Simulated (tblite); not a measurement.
# IPEA1-xTB run of CHF2NOSi (SMILES F[Si]1(F)N=CO1)

What is the energy change on altering one bond length of CHF2NOSi at IPEA1-xTB? 

The calculation is run with tblite 0.8.0.

37 further runs of the same task are left out: 37 set aside as unsound or not needed.

### Step 1. Starting point

CHF2NOSi: 7 atoms, total charge 0, spin state singlet. SMILES: `F[Si]1(F)N=CO1`. The coordinates come from a GFN2-xTB relaxation.

Bond lengths: F1–Si2 1.581 Å, Si2–F3 1.582 Å, Si2–N4 1.765 Å, N4–C5 1.281 Å, Si2–O6 1.708 Å, C5–O6 1.348 Å, C5–H7 1.074 Å. Some angles: F1–Si2–F3 104.5°, F1–Si2–N4 123.7°, F1–Si2–O6 112.5°, F3–Si2–N4 123.1°, F3–Si2–O6 112.2°, N4–Si2–O6 77.5°, Si2–N4–C5 85.3°, N4–C5–O6 111.5°, Si2–O6–C5 85.7°, N4–C5–H7 128.1°.

### Step 2. Energy and forces at IPEA1-xTB

Contents of start.xyz:

```xyz
7

F      1.314510    -1.633010     0.704870
Si     0.032740    -0.741370     0.455470
F     -0.970550    -1.158700     1.604980
N     -0.498000    -0.214840    -1.143690
C     -0.113330     0.949680    -0.772760
O      0.385130     0.930080     0.479800
H     -0.150500     1.868160    -1.328670
```

Contents of job.py:

```python
import json
import numpy as np
from tblite.interface import Calculator
from tblite.interface import symbols_to_numbers

symbols = list(map(str, np.loadtxt("start.xyz", skiprows=2, usecols=0, dtype=str, ndmin=1)))
numbers = np.array(symbols_to_numbers(symbols))
positions = np.loadtxt("start.xyz", skiprows=2, usecols=(1, 2, 3), ndmin=2) / 0.5291772

tb = Calculator("IPEA1-xTB", numbers, positions, charge=0, uhf=0)
tb.set("accuracy", 0.1)
tb.add("spin-polarization", 1.0)
res = tb.singlepoint()

print(f"Energy: {res.get('energy'):.8f} Eh")
eps = np.atleast_2d(res.get("orbital-energies")) * 27.211386
occ = np.atleast_2d(res.get("orbital-occupations"))
filled = occ.sum(axis=0) if eps.shape[0] == 1 else occ[0]
homo = np.nonzero(filled > 0.5)[0].max()
print("  MO   occupation   energy/eV")
for i in range(max(0, homo - 4), min(eps.shape[1], homo + 5)):
    print(f"{i + 1:4d} {filled[i]:10.4f} {eps[0, i]:12.4f}")
mu = res.get("dipole") * 2.541746
print(f"Dipole moment: {np.linalg.norm(mu):.4f} D, components " + " ".join(f"{c:.4f}" for c in mu))
q = res.get("charges")
g = res.get("gradient")
print("atom     charge      dE/dx        dE/dy        dE/dz   (Eh/bohr)")
for i, s in enumerate(symbols):
    print(f"{s:<2}{i + 1:<3} {q[i]:9.4f} {g[i, 0]:12.7f} {g[i, 1]:12.7f} {g[i, 2]:12.7f}")
print(f"gradient norm {np.linalg.norm(g):.6f} Eh/bohr")
out = {k: np.asarray(res.get(k)).tolist() for k in ("energy", "gradient", "charges", "dipole", "orbital-energies", "orbital-occupations")}
out.update(symbols=symbols, positions=(positions * 0.529177210903).tolist())
json.dump(out, open("results.json", "w"))
```

Command:

```
python job.py
```

The program printed:

```text
------------------------------------------------------------
  cycle        total energy    energy error   density error
------------------------------------------------------------
      1     -23.56024193470  -2.3708670E+01   5.0261381E-01
      2     -23.81242053597  -2.5217860E-01   3.6094024E-01
      3     -24.16627375478  -3.5385322E-01   2.3360691E-01
      4     -24.37049240718  -2.0421865E-01   3.9515144E-02
      5     -24.38314305562  -1.2650648E-02   1.8522303E-02
      6     -24.38387869080  -7.3563519E-04   1.4223020E-02
      7     -24.38618633580  -2.3076450E-03   4.3164666E-03
      8     -24.38637503457  -1.8869877E-04   1.9718397E-03
      9     -24.38641995540  -4.4920824E-05   2.7332050E-04
     10     -24.38642038434  -4.2894530E-07   1.7470621E-04
     11     -24.38642072643  -3.4208761E-07   6.8241279E-06
     12     -24.38642072695  -5.1790039E-10   6.3764651E-07
------------------------------------------------------------

 total:                                   0.021 sec
Energy: -24.38642073 Eh
  MO   occupation   energy/eV
  13     1.0000     -15.2624
  14     1.0000     -14.8783
  15     1.0000     -13.7125
  16     1.0000     -12.4028
  17     1.0000     -11.2419
  18     0.0000      -6.4004
  19     0.0000      -6.1085
  20     0.0000      -4.5989
  21     0.0000      -3.4607
Dipole moment: 2.1874 D, components 0.2367 2.1071 -0.5373
atom     charge      dE/dx        dE/dy        dE/dz   (Eh/bohr)
F 1     -0.1494    0.0157807   -0.0076690    0.0066141
Si2      0.5609   -0.0102617   -0.0042924   -0.0248086
F 3     -0.1500   -0.0089931   -0.0024531    0.0163013
N 4     -0.3105    0.0154584    0.0178105    0.0298309
C 5      0.1912   -0.0006358    0.0114018   -0.0073241
O 6     -0.2463   -0.0107130   -0.0131487   -0.0198006
H 7      0.1041   -0.0006355   -0.0016491   -0.0008129
gradient norm 0.061295 Eh/bohr
```

It took 0.4 s on 1 thread of Intel Xeon at 2.50GHz (Skylake/Cascade Lake), shared host.

### Step 3. The distorted shape

Edit start.xyz of step 2 so:

```diff
@@ -2,3 +2,3 @@
 
-F      1.314510    -1.633010     0.704870
+F      2.339894    -2.346300     0.904384
 Si     0.032740    -0.741370     0.455470
```

Contents of script.py:

```python
import json
import numpy as np
from ase.io import read
from tblite.ase import TBLite
from ase.units import kJ, mol as mol_
from ase.units import Debye

mol = read("start.xyz")
start = mol.get_positions()

mol.calc = TBLite(method="IPEA1-xTB", accuracy=0.1, spin_polarization=1.0)
print(f"Potential energy: {mol.get_potential_energy() / (kJ / mol_):.6f} kJ/mol")
print(f"Dipole: {np.linalg.norm(mol.get_dipole_moment()) / Debye:.4f} D")
for a, q in zip(mol, mol.get_charges()):
    print(f"{a.symbol}{a.index + 1} {q:+.4f}")
print("Forces (eV/angstrom):")
for a, F in zip(mol, mol.get_forces()):
    print(f"{a.symbol:<2} {F[0]:11.6f} {F[1]:11.6f} {F[2]:11.6f}")
json.dump(dict(energy=mol.get_potential_energy(), forces=mol.get_forces().tolist(), dipole=mol.get_dipole_moment().tolist(), charges=mol.get_charges().tolist(),
               symbols=mol.get_chemical_symbols(), start=start.tolist(), final=mol.positions.tolist()), open("results.json", "w"))
```

Command:

```
python script.py
```

The program printed:

```text
------------------------------------------------------------
  cycle        total energy    energy error   density error
------------------------------------------------------------
      1     -23.18349224519  -2.3318191E+01   5.0126806E-01
      2     -23.08945991468   9.4032331E-02   4.4178357E-01
      3     -23.82691996492  -7.3746005E-01   2.6862511E-01
      4     -24.08068734282  -2.5376738E-01   1.2695589E-01
      5     -24.15581382935  -7.5126487E-02   8.4227098E-02
      6     -24.19819745338  -4.2383624E-02   2.8422698E-02
      7     -24.20782197150  -9.6245181E-03   4.2487166E-03
      8     -24.20754664761   2.7532389E-04   5.8229667E-03
      9     -24.20785028707  -3.0363946E-04   1.6686009E-03
     10     -24.20787294692  -2.2659851E-05   9.2962708E-04
     11     -24.20787826132  -5.3144008E-06   2.7709744E-04
     12     -24.20787833802  -7.6692402E-08   2.6824090E-04
     13     -24.20787882053  -4.8251401E-07   1.0262385E-05
     14     -24.20787882070  -1.7446311E-10   8.3922513E-06
     15     -24.20787882128  -5.7475447E-10   2.1776236E-06
     16     -24.20787882131  -3.2265746E-11   2.1338609E-07
------------------------------------------------------------

 total:                                   0.034 sec
Potential energy: -63557.777100 kJ/mol
Dipole: 8.3188 D
F1 -0.4496
Si2 +0.6336
F3 -0.1008
N4 -0.2370
C5 +0.2106
O6 -0.2048
H7 +0.1480
Forces (eV/angstrom):
F    -2.071659    1.410831   -0.406339
Si    0.241002    0.413114    1.780976
F     1.447700   -0.036622   -1.191631
N    -0.513220   -0.874982   -1.913478
C     0.345798   -1.024040    1.224692
O     0.611646    0.023231    0.471008
H    -0.061267    0.088467    0.034771
```

It took 1.7 s on 1 thread of Intel Xeon at 2.50GHz (Skylake/Cascade Lake), shared host; peak memory 0.089 GiB.

### Step 4. Outcome

Level: IPEA1-xTB.

| quantity | value |
| --- | --- |
| first shape: total energy | -24.38642 Eh |
| first shape: dipole moment | 2.19 D |
| first shape: HOMO energy | -11.24 eV |
| first shape: LUMO energy | -6.40 eV |
| first shape: HOMO–LUMO gap | 4.84 eV |
| first shape: largest force on an atom | 1.955 eV/Å |
| distorted shape: total energy | -24.20788 Eh |
| distorted shape: dipole moment | 8.32 D |
| distorted shape: largest force on an atom | 2.539 eV/Å |
| energy change with the F1–Si2 bond stretched from 1.581 to 2.846 Å | 4.858 eV |

**Reading.** With the F1–Si2 bond stretched from 1.581 to 2.846 Å the energy rises by 4.86 eV (469 kJ/mol). The first shape isn't relaxed at this level, so the change isn't measured from a minimum. The largest force (first shape) is 1.96 eV/Å: the shape isn't a stationary point for this species at this level.
